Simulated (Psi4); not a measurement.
# PBE/6-311+G(d,p) run of AlCl3 (aluminium trichloride (monomer))

What is the vertical singlet–triplet gap of AlCl3 (aluminium trichloride (monomer)) at PBE/6-311+G**? 

Program for the calculation: Psi4 1.11.

3 further runs of the same task are left out: 3 set aside as unsound or not needed.

## (1) The molecule

AlCl3: 4 atoms, total charge 0, spin state singlet. SMILES: `Cl[Al](Cl)Cl`. Geometry: relaxed at PBE0-D4/def2-TZVP.

Bond lengths: Cl1–Al2 2.069 Å, Al2–Cl3 2.069 Å, Al2–Cl4 2.069 Å. Angles: Cl1–Al2–Cl3 120.0°, Cl1–Al2–Cl4 120.0°, Cl3–Al2–Cl4 120.0°.

## (2) A single-point energy at PBE/6-311+G(d,p)

The input, input.json:

```json
{
 "schema_name": "qcschema_input",
 "schema_version": 1,
 "molecule": {
  "schema_name": "qcschema_molecule",
  "schema_version": 2,
  "symbols": ["Cl", "Al", "Cl", "Cl"],
  "geometry": [-2.14493364, -0.2049219, 3.26206413, 1.89e-05, 0.0, -3.779e-05, 3.29182732, -2.08631433, -0.30921589, -1.14691258, 2.29125513, -2.95282935],
  "molecular_charge": 0,
  "molecular_multiplicity": 1,
  "fix_symmetry": "c1"
 },
 "driver": "energy",
 "model": {
  "method": "pbe",
  "basis": "6-311+G**"
 },
 "keywords": {
  "puream": true,
  "e_convergence": 1e-09,
  "d_convergence": 1e-08,
  "scf_type": "pk",
  "dft_radial_points": 99,
  "dft_spherical_points": 590
 }
}
```

The run is started by

```console
$ psi4 --qcschema input.json -n 1 --memory 2200MB
```

stdout:

```text
[...]
  Running in c1 symmetry.
[...]
  Nuclear repulsion =  297.623989508481714
[...]
  Multiplicity = 1
[...]
  Nalpha       = 32
  Nbeta        = 32
[...]
    Number of basis functions: 120
[...]
   @RKS iter   1: -1622.45033126231920   -6.35441e-02   4.65431e-03 DIIS/ADIIS
[...]
   @RKS iter   8: -1622.57483709509165   -8.89031e-11   7.68644e-09 DIIS
[...]
    Orbital Energies [Eh]
    ---------------------
    Doubly Occupied:
       1A   -100.704951     2A   -100.704951     3A   -100.704949
       4A    -55.456415     5A     -9.199233     6A     -9.199231
       7A     -9.199222     8A     -7.021924     9A     -7.021923
      10A     -7.021923    11A     -7.017111    12A     -7.017110
      13A     -7.017108    14A     -7.016052    15A     -7.016052
      16A     -7.016050    17A     -4.016513    18A     -2.622399
      19A     -2.617103    20A     -2.617102    21A     -0.778605
      22A     -0.762423    23A     -0.762422    24A     -0.431964
      25A     -0.371506    26A     -0.371504    27A     -0.337058
      28A     -0.320175    29A     -0.320173    30A     -0.314402
      31A     -0.314400    32A     -0.296399
[...]
  @RKS Final Energy: -1622.57483709509165
   => Energetics <=
    Nuclear Repulsion Energy =            297.6239895084817135
    One-Electron Energy =               -2836.5263246691242784
    Two-Electron Energy =                1019.0882162732019651
    DFT Exchange-Correlation Energy =    -102.7607182076510242
    Empirical Dispersion Energy =           0.0000000000000000
    VV10 Nonlocal Energy =                  0.0000000000000000
    Total Energy =                      -1622.5748370950916524
[...]
 Multipole Moments:
 ------------------------------------------------------------------------------------
     Multipole            Electronic (a.u.)      Nuclear  (a.u.)        Total (a.u.)
 ------------------------------------------------------------------------------------
 L = 1.  Multiply by 2.5417464519 to convert [e a0] to [Debye]
 Dipole X            :          0.0000229           -0.0000023            0.0000205
 Dipole Y            :         -0.0000058            0.0000006           -0.0000052
 Dipole Z            :         -0.0000411            0.0000041           -0.0000370
 Magnitude           :                                                    0.0000426
[...]
```

The result, in JSON:

```text
{
 "driver": "energy",
 "model": {
  "method": "pbe",
  "basis": "6-311+G**"
 },
 "success": true,
 "return_result": -1622.5748370950917,
 "properties": {
  "calcinfo_nbasis": 120,
  "calcinfo_nmo": 120,
  "calcinfo_nalpha": 32,
  "calcinfo_nbeta": 32,
  "calcinfo_natom": 4,
  "nuclear_repulsion_energy": 297.6239895084817,
  "return_energy": -1622.5748370950917,
  "scf_one_electron_energy": -2836.5263246691243,
  "scf_two_electron_energy": 1019.088216273202,
  "scf_xc_energy": -102.76071820765102,
  "scf_dipole_moment": [2.054584560839956e-05, -5.184980383710069e-06, -3.6997634212276864e-05],
  "scf_total_energy": -1622.5748370950917,
  "scf_iterations": 8
 }
}
```

It took 18 s on 1 thread of Intel Xeon Platinum 8259CL at 2.50GHz (Skylake/Cascade Lake), shared host; peak memory 0.73 GiB.

## (3) The triplet at the same level

Changes to input.json since step 2:

```diff
@@ -9,4 +9,6 @@
   "molecular_charge": 0,
-  "molecular_multiplicity": 1,
-  "fix_symmetry": "c1"
+  "molecular_multiplicity": 3,
+  "fix_symmetry": "c1",
+  "fix_com": true,
+  "fix_orientation": true
  },
@@ -18,2 +20,3 @@
  "keywords": {
+  "reference": "uks",
   "puream": true,
@@ -23,3 +26,4 @@
   "dft_radial_points": 99,
-  "dft_spherical_points": 590
+  "dft_spherical_points": 590,
+  "maxiter": 100
  }
```

The run is started by

```console
$ psi4 --qcschema input.json -n 1 --memory 2200MB
```

stdout:

```text
[...]
  Running in c1 symmetry.
[...]
  Nuclear repulsion =  297.623989508481714
[...]
  Multiplicity = 3
[...]
  Nalpha       = 33
  Nbeta        = 31
[...]
    Number of basis functions: 120
[...]
   @UKS iter   1: -1622.24898879852981    1.37784e-01   4.45017e-03 ADIIS/DIIS
[...]
   @UKS iter  13: -1622.36999598648708   -1.15961e-11   2.55515e-09 DIIS
[...]
   @S^2 Observed:                2.003306294E+00
[...]
    Orbital Energies [Eh]
    ---------------------
    Alpha Occupied:
       1A   -100.733356     2A   -100.733354     3A   -100.733354
       4A    -55.421722     5A     -9.228060     6A     -9.228059
       7A     -9.228049     8A     -7.051515     9A     -7.051514
      10A     -7.051513    11A     -7.047707    12A     -7.047704
      13A     -7.047704    14A     -7.043828    15A     -7.043828
      16A     -7.043827    17A     -3.984153    18A     -2.586907
      19A     -2.586545    20A     -2.586544    21A     -0.805865
      22A     -0.791818    23A     -0.791817    24A     -0.447036
      25A     -0.392177    26A     -0.392176    27A     -0.357440
      28A     -0.357438    29A     -0.354658    30A     -0.340065
      31A     -0.334049    32A     -0.334048    33A     -0.106865
[...]
  @UKS Final Energy: -1622.36999598648708
   => Energetics <=
    Nuclear Repulsion Energy =            297.6239895084817135
    One-Electron Energy =               -2835.4296801480195427
    Two-Electron Energy =                1018.1289315545899399
    DFT Exchange-Correlation Energy =    -102.6932369015393789
    Empirical Dispersion Energy =           0.0000000000000000
    VV10 Nonlocal Energy =                  0.0000000000000000
    Total Energy =                      -1622.3699959864870834
[...]
 Multipole Moments:
 ------------------------------------------------------------------------------------
     Multipole            Electronic (a.u.)      Nuclear  (a.u.)        Total (a.u.)
 ------------------------------------------------------------------------------------
 L = 1.  Multiply by 2.5417464519 to convert [e a0] to [Debye]
 Dipole X            :          0.0000720           -0.0000756           -0.0000036
 Dipole Y            :         -0.0003008            0.0003213            0.0000205
 Dipole Z            :          0.0002022           -0.0001701            0.0000321
 Magnitude           :                                                    0.0000382
[...]
```

The result, in JSON:

```text
{
 "driver": "energy",
 "model": {
  "method": "pbe",
  "basis": "6-311+G**"
 },
 "success": true,
 "return_result": -1622.369995986487,
 "properties": {
  "calcinfo_nbasis": 120,
  "calcinfo_nmo": 120,
  "calcinfo_nalpha": 33,
  "calcinfo_nbeta": 31,
  "calcinfo_natom": 4,
  "nuclear_repulsion_energy": 297.6239895084817,
  "return_energy": -1622.369995986487,
  "scf_one_electron_energy": -2835.4296801480195,
  "scf_two_electron_energy": 1018.1289315545899,
  "scf_xc_energy": -102.69323690153938,
  "scf_dipole_moment": [-3.611026463068434e-06, 2.045481656787196e-05, 3.205596390598586e-05],
  "scf_total_energy": -1622.369995986487,
  "scf_iterations": 13
 }
}
```

It took 30 s on 1 thread of Intel Xeon Platinum 8259CL at 2.50GHz (Skylake/Cascade Lake), shared host; peak memory 0.73 GiB.

## (4) Summary of results

At PBE/6-311+G**:

| quantity | value |
| --- | --- |
| singlet: total energy | -1622.57484 Eh |
| singlet: dipole moment | 0.00 D |
| singlet: HOMO energy | -8.07 eV |
| singlet: LUMO energy | -2.45 eV |
| singlet: HOMO–LUMO gap | 5.61 eV |
| triplet: total energy | -1622.37000 Eh |
| triplet: dipole moment | 0.00 D |
| triplet: HOMO energy (highest over α and β) | -2.91 eV |
| triplet: ⟨S²⟩ | 2.003 |
| vertical energy of the triplet above the singlet | 5.574 eV |

What this shows: At this shape the triplet lies 5.57 eV (129 kcal/mol) above the singlet.
